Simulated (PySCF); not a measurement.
# C₁₀H₉ClO₂: NMR shifts at several levels of theory, part 2 of 2

PySCF 2.14.0. Atoms count from 0. The steps go on from the part before.

### 5 NMR shieldings: wB97X-D/pcSseg-1

What the job is given:

```
{"job": {"kind": "nmr", "xc": "wB97X-D", "basis": "pcSseg-1", "pop": false}, "charge": 0, "multiplicity": 1}
C      4.469309    -0.695481    -0.702566
C      3.380814    -0.417178     0.011787
C      2.133235    -1.235004    -0.004780
O      1.041744    -0.357062    -0.178535
C     -0.210694    -0.811159    -0.085950
C     -0.533294    -2.172110    -0.001834
C     -1.863764    -2.580979     0.020038
C     -2.899338    -1.652465    -0.057236
C     -2.585121    -0.302271    -0.144040
C     -1.256423     0.139413    -0.127626
C     -1.075408     1.609730    -0.184065
O     -1.808318     2.361506    -0.741215
Cl     0.261173     2.260633     0.801036
H      4.502088    -1.547940    -1.388907
H      5.371351    -0.083494    -0.627915
H      3.356973     0.449715     0.681349
H      2.019256    -1.775897     0.954905
H      2.165478    -1.986799    -0.814182
H      0.257927    -2.920679     0.028355
H     -2.088949    -3.648054     0.087313
H     -3.941219    -1.976856    -0.051298
H     -3.371171     0.452489    -0.210123
```

With the program's defaults for keys left out, this is: GIAO wB97X-D/pcSseg-1 NMR shielding, non-relativistic, gas phase.

Log:

```text
coarse grid: 20240 points
cycle   1  E = -996.4939530292  dE =  2.813e+00  |g| = 1.041e+00  |ddm| = 4.618e+00
cycle   2  E = -996.2630037610  dE =  2.309e-01  |g| = 1.608e+00  |ddm| = 2.212e+00
cycle   3  E = -996.7157269264  dE = -4.527e-01  |g| = 1.622e-01  |ddm| = 1.435e+00
cycle   4  E = -996.7202288562  dE = -4.502e-03  |g| = 8.124e-02  |ddm| = 2.176e-01
cycle   5  E = -996.7213647663  dE = -1.136e-03  |g| = 1.962e-02  |ddm| = 7.910e-02
cycle   6  E = -996.7214455343  dE = -8.077e-05  |g| = 7.071e-03  |ddm| = 2.459e-02
cycle   7  E = -996.7214592697  dE = -1.374e-05  |g| = 1.778e-03  |ddm| = 1.120e-02
cycle   8  E = -996.7214608055  dE = -1.536e-06  |g| = 8.539e-04  |ddm| = 4.472e-03
final grid: 194592 points
cycle   9  E = -996.8243102741  dE = -2.840e-04  |g| = 5.536e-03  |ddm| = 6.306e-02
cycle  10  E = -996.8243131597  dE = -2.886e-06  |g| = 5.213e-03  |ddm| = 1.348e-02
cycle  11  E = -996.8243180416  dE = -4.882e-06  |g| = 1.377e-03  |ddm| = 5.124e-03
cycle  12  E = -996.8243183426  dE = -3.011e-07  |g| = 6.294e-04  |ddm| = 2.048e-03
cycle  13  E = -996.8243184239  dE = -8.127e-08  |g| = 1.628e-04  |ddm| = 6.415e-04
cycle  14  E = -996.8243184322  dE = -8.293e-09  |g| = 6.404e-05  |ddm| = 2.687e-04
cycle  15  E = -996.8243184341  dE = -1.930e-09  |g| = 2.028e-05  |ddm| = 1.245e-04
cycle  16  E = -996.8243184344  dE = -3.267e-10  |g| = 1.124e-05  |ddm| = 5.713e-05
converged SCF energy = -996.8243184344

GIAO shielding tensors (ppm)
atom      isotropic    diamagn.    paramagn.     s11        s22        s33       span
  0 C       57.545     252.162    -194.617    -59.909     73.286    159.260    219.169
  1 C       41.284     253.120    -211.836    -82.828     53.211    153.468    236.296
  2 C      113.886     246.146    -132.260     94.659    102.744    144.254     49.595
  3 O      206.645     406.151    -199.506    112.832    227.756    279.346    166.514
  4 C       19.978     249.624    -229.646    -55.730     -1.988    117.652    173.383
  5 C       69.827     259.269    -189.442    -21.665     54.598    176.547    198.212
  6 C       41.801     254.454    -212.653    -73.577     25.960    173.020    246.597
  7 C       59.785     255.948    -196.163    -46.558     49.405    176.506    223.063
  8 C       43.135     247.164    -204.029    -63.234     24.051    168.590    231.823
  9 C       55.383     263.870    -208.487    -11.497     32.541    145.107    156.604
 10 C        7.639     247.576    -239.938    -99.816     50.010     72.722    172.538
 11 O     -256.454     397.705    -654.159   -664.205   -353.567    248.411    912.617
 12 Cl     464.575    1149.251    -684.676     64.021    368.256    961.449    897.428
 13 H       25.706      28.948      -3.241     22.204     24.997     29.917      7.714
 14 H       25.744      26.057      -0.313     22.820     24.685     29.727      6.907
 15 H       24.732      30.660      -5.928     22.709     22.777     28.712      6.003
 16 H       27.028      31.245      -4.217     23.489     26.758     30.837      7.348
 17 H       27.175      32.432      -5.256     22.581     26.891     32.054      9.473
 18 H       24.636      32.979      -8.343     19.983     24.080     29.844      9.861
 19 H       23.766      28.499      -4.733     20.500     23.995     26.802      6.302
 20 H       24.290      28.104      -3.814     20.827     25.513     26.531      5.704
 21 H       23.551      30.787      -7.236     19.712     23.076     27.864      8.152
```

Run time: 90 s. Hardware: 8 threads of Intel Xeon Platinum 8259CL at 2.50GHz (Skylake/Cascade Lake), shared host.

Key values: δ C10 176.9, C4 164.6, C1 143.3, C6 142.7, H21 7.83, H19 7.61 ppm.

### 6 Shielding tensors: KT2/pcSseg-1

The job, as its differences from that of step 5:

```diff
@@ -1,2 +1,2 @@
-{"job": {"kind": "nmr", "xc": "wB97X-D", "basis": "pcSseg-1", "pop": false}, "charge": 0, "multiplicity": 1}
+{"job": {"kind": "nmr", "xc": "KT2", "basis": "pcSseg-1", "pop": false}, "charge": 0, "multiplicity": 1}
 C      4.469309    -0.695481    -0.702566
```

Level: GIAO KT2/pcSseg-1 NMR shielding, non-relativistic, gas phase.

Log:

```text
coarse grid: 20240 points
cycle   1  E = -1009.2128634645  dE =  2.032e+00  |g| = 1.121e+00  |ddm| = 4.760e+00
cycle   2  E = -1007.6239720047  dE =  1.589e+00  |g| = 2.882e+00  |ddm| = 4.362e+00
cycle   3  E = -1009.3721221095  dE = -1.748e+00  |g| = 6.126e-01  |ddm| = 3.826e+00
cycle   4  E = -1009.4553105424  dE = -8.319e-02  |g| = 2.283e-01  |ddm| = 9.475e-01
cycle   5  E = -1009.4625680787  dE = -7.258e-03  |g| = 1.274e-01  |ddm| = 3.485e-01
cycle   6  E = -1009.4662593428  dE = -3.691e-03  |g| = 3.703e-02  |ddm| = 1.771e-01
cycle   7  E = -1009.4665922519  dE = -3.329e-04  |g| = 1.494e-02  |ddm| = 5.127e-02
cycle   8  E = -1009.4666477313  dE = -5.548e-05  |g| = 5.201e-03  |ddm| = 1.929e-02
cycle   9  E = -1009.4666545946  dE = -6.863e-06  |g| = 1.185e-03  |ddm| = 6.087e-03
final grid: 194592 points
cycle  10  E = -1009.5525187257  dE = -3.918e-04  |g| = 2.536e-02  |ddm| = 1.420e-01
cycle  11  E = -1009.5522186837  dE =  3.000e-04  |g| = 4.001e-02  |ddm| = 7.720e-02
cycle  12  E = -1009.5526120873  dE = -3.934e-04  |g| = 1.171e-02  |ddm| = 6.553e-02
cycle  13  E = -1009.5526478368  dE = -3.575e-05  |g| = 3.446e-03  |ddm| = 1.554e-02
cycle  14  E = -1009.5526505072  dE = -2.670e-06  |g| = 1.187e-03  |ddm| = 4.850e-03
cycle  15  E = -1009.5526507876  dE = -2.804e-07  |g| = 3.726e-04  |ddm| = 1.296e-03
cycle  16  E = -1009.5526508212  dE = -3.365e-08  |g| = 1.127e-04  |ddm| = 5.166e-04
cycle  17  E = -1009.5526508244  dE = -3.213e-09  |g| = 3.549e-05  |ddm| = 1.604e-04
cycle  18  E = -1009.5526508247  dE = -2.442e-10  |g| = 1.505e-05  |ddm| = 4.888e-05
converged SCF energy = -1009.5526508247

GIAO shielding tensors (ppm)
atom      isotropic    diamagn.    paramagn.     s11        s22        s33       span
  0 C       66.852     251.596    -184.744    -34.342     77.786    157.114    191.456
  1 C       50.236     254.017    -203.781    -56.757     57.641    149.824    206.581
  2 C      111.786     248.201    -136.415     93.169    100.705    141.486     48.317
  3 O      186.954     405.955    -219.001     92.493    205.995    262.375    169.882
  4 C       30.512     250.828    -220.315    -28.615      6.791    113.360    141.975
  5 C       78.128     259.314    -181.186     -4.992     65.572    173.804    178.796
  6 C       54.104     253.859    -199.756    -47.538     42.118    167.731    215.269
  7 C       68.511     255.474    -186.963    -26.712     60.931    171.314    198.026
  8 C       55.881     245.669    -189.788    -36.534     40.983    163.193    199.727
  9 C       63.010     264.152    -201.142      6.308     41.752    140.972    134.664
 10 C       18.498     248.873    -230.375    -71.925     48.050     79.368    151.293
 11 O     -209.960     397.916    -607.877   -546.700   -301.603    218.421    765.121
 12 Cl     465.138    1151.112    -685.974     99.740    378.406    917.269    817.529
 13 H       25.712      29.077      -3.366     22.646     25.057     29.432      6.787
 14 H       25.793      25.857      -0.064     23.075     24.659     29.646      6.571
 15 H       24.704      31.052      -6.348     22.667     23.182     28.264      5.597
 16 H       26.645      31.061      -4.416     23.231     26.410     30.294      7.064
 17 H       26.974      32.253      -5.279     22.631     26.661     31.630      9.000
 18 H       24.685      32.826      -8.141     20.232     24.376     29.447      9.215
 19 H       23.980      28.613      -4.632     20.687     24.638     26.616      5.929
 20 H       24.416      28.145      -3.729     21.098     25.789     26.362      5.265
 21 H       23.804      31.117      -7.313     20.013     23.781     27.619      7.606
```

It took 52 s on 8 threads of Intel Xeon Platinum 8259CL at 2.50GHz (Skylake/Cascade Lake), shared host.

This run: δ C10 164.7, C4 152.7, C1 133.0, C6 129.1, H21 7.37, H19 7.20 ppm.

### 7 Shielding tensors: HF/pcSseg-1

The job, as its differences from that of step 6:

```diff
@@ -1,2 +1,2 @@
-{"job": {"kind": "nmr", "xc": "KT2", "basis": "pcSseg-1", "pop": false}, "charge": 0, "multiplicity": 1}
+{"job": {"kind": "nmr", "xc": "HF", "basis": "pcSseg-1", "pop": false}, "charge": 0, "multiplicity": 1}
 C      4.469309    -0.695481    -0.702566
```

Level: GIAO HF/pcSseg-1 NMR shielding, non-relativistic, gas phase.

Log:

```text
final grid: 194592 points
cycle   1  E = -992.7041166485  dE =  3.746e+00  |g| = 1.026e+00  |ddm| = 4.553e+00
cycle   2  E = -992.8785381902  dE = -1.744e-01  |g| = 7.554e-01  |ddm| = 1.509e+00
cycle   3  E = -992.9844687033  dE = -1.059e-01  |g| = 1.379e-01  |ddm| = 7.783e-01
cycle   4  E = -992.9902032885  dE = -5.735e-03  |g| = 5.079e-02  |ddm| = 2.126e-01
cycle   5  E = -992.9909760638  dE = -7.728e-04  |g| = 1.350e-02  |ddm| = 7.236e-02
cycle   6  E = -992.9910900872  dE = -1.140e-04  |g| = 7.245e-03  |ddm| = 2.747e-02
cycle   7  E = -992.9911307561  dE = -4.067e-05  |g| = 2.853e-03  |ddm| = 2.077e-02
cycle   8  E = -992.9911366335  dE = -5.877e-06  |g| = 8.507e-04  |ddm| = 8.250e-03
cycle   9  E = -992.9911371318  dE = -4.983e-07  |g| = 2.874e-04  |ddm| = 2.388e-03
cycle  10  E = -992.9911371748  dE = -4.306e-08  |g| = 1.055e-04  |ddm| = 6.391e-04
cycle  11  E = -992.9911371831  dE = -8.230e-09  |g| = 3.857e-05  |ddm| = 2.893e-04
cycle  12  E = -992.9911371842  dE = -1.135e-09  |g| = 1.488e-05  |ddm| = 1.111e-04
cycle  13  E = -992.9911371844  dE = -1.992e-10  |g| = 6.777e-06  |ddm| = 4.024e-05
converged SCF energy = -992.9911371844

GIAO shielding tensors (ppm)
atom      isotropic    diamagn.    paramagn.     s11        s22        s33       span
  0 C       65.496     252.960    -187.464    -63.987     93.539    166.938    230.925
  1 C       48.330     251.883    -203.553    -88.777     70.944    162.823    251.601
  2 C      127.103     241.989    -114.886    109.206    117.132    154.972     45.766
  3 O      241.782     407.673    -165.890    152.365    264.993    307.989    155.624
  4 C       24.381     246.800    -222.419    -69.113      8.059    134.198    203.311
  5 C       78.012     258.280    -180.268    -16.371     65.451    184.956    201.328
  6 C       43.155     255.573    -212.418    -81.838     28.977    182.327    264.165
  7 C       68.183     257.021    -188.838    -42.040     61.117    185.471    227.511
  8 C       44.365     248.165    -203.799    -72.485     26.020    179.562    252.047
  9 C       64.288     262.276    -197.987     -9.362     43.416    158.812    168.174
 10 C       14.791     244.784    -229.993   -110.531     69.013     85.891    196.423
 11 O     -262.579     397.459    -660.038   -687.666   -387.105    287.035    974.701
 12 Cl     564.819    1148.443    -583.623    209.396    456.298   1028.764    819.368
 13 H       26.058      29.089      -3.031     22.511     24.786     30.877      8.366
 14 H       26.091      26.331      -0.240     22.976     24.505     30.792      7.815
 15 H       25.064      30.312      -5.248     22.546     23.254     29.392      6.846
 16 H       27.584      31.280      -3.697     23.460     27.633     31.658      8.198
 17 H       27.601      32.526      -4.925     22.499     27.626     32.678     10.180
 18 H       24.954      33.195      -8.241     19.469     25.228     30.164     10.696
 19 H       23.813      28.737      -4.924     20.100     24.467     26.872      6.772
 20 H       24.583      28.461      -3.878     20.370     26.463     26.917      6.547
 21 H       23.438      30.509      -7.071     18.993     23.343     27.977      8.984
```

Run time: 41 s. Hardware: 8 threads of Intel Xeon Platinum 8259CL at 2.50GHz (Skylake/Cascade Lake), shared host.

In short: δ C10 176.1, C4 166.5, C6 147.7, C8 146.5, H21 8.25, H19 7.87 ppm.

### 8 Comparing the runs: NMR shifts

Shifts (ppm) of some atoms, chosen among heavy atoms and hydrogens apart, with basis size and wall time:

| run | C6 | C8 | H21 | H19 | O11 | O3 | Cl12 | functions | time |
| --- | --- | --- | --- | --- | --- | --- | --- | --- | --- |
| PBE0/pcSseg-1 | 140.9 | 139.5 | 7.77 | 7.57 | 588.4 | 135.8 | 477 | 273 | 69 s |
| PBE/pcSseg-1 | 137.3 | 135.9 | 7.54 | 7.38 | 574.1 | 154.8 | 505 | 273 | 50 s |
| wB97X-D/pcSseg-1 | 142.7 | 141.4 | 7.83 | 7.61 | 589.6 | 126.5 | 475 | 273 | 90 s |
| KT2/pcSseg-1 | 129.1 | 127.3 | 7.37 | 7.20 | 540.6 | 143.7 | 478 | 273 | 52 s |
| HF/pcSseg-1 | 147.7 | 146.5 | 8.25 | 7.87 | 595.9 | 91.5 | 391 | 273 | 41 s |

### 9 Outcome

What follows sums up all 2 parts.

| quantity | value |
| --- | --- |
| point group | C1 |
| rotational constants (main isotopes) | 0.87, 0.56, 0.36 GHz |
| ¹³C shifts against TMS (PBE0/pcSseg-1) | 175.5, 162.7, 142.8, 140.9, 139.5, 128.3, 126.2, 124.1, 114.1, 71.1 ppm |
| ¹H shifts against TMS (PBE0/pcSseg-1, means over atoms taken as alike) | 7.77, 7.57, 7.09, 6.74, 6.68, 5.67, 5.63, 4.32 ppm |
| ¹⁷O shifts against H2O (PBE0/pcSseg-1) | 588.4, 135.8 ppm |
| ³⁵Cl shifts against HCl (PBE0/pcSseg-1) | 477 ppm |
| range of the shift of Cl12 | 391 to 505 ppm |

What this shows: Single values in the summary come from the first sound run of each kind (PBE0/pcSseg-1), which need not be the best level. The optimisation took 10 steps and gained 0.081 eV; among the close pairs (by a distance rule), C9–C10 changed most, from 1.464 to 1.482 Å. NICS(1)zz of -25 ppm above the planar ring from C4 marks a diatropic (aromatic) ring current. Across the 5 runs the shift of Cl12 moves most, between 391 (HF/pcSseg-1) and 505 ppm (PBE/pcSseg-1).
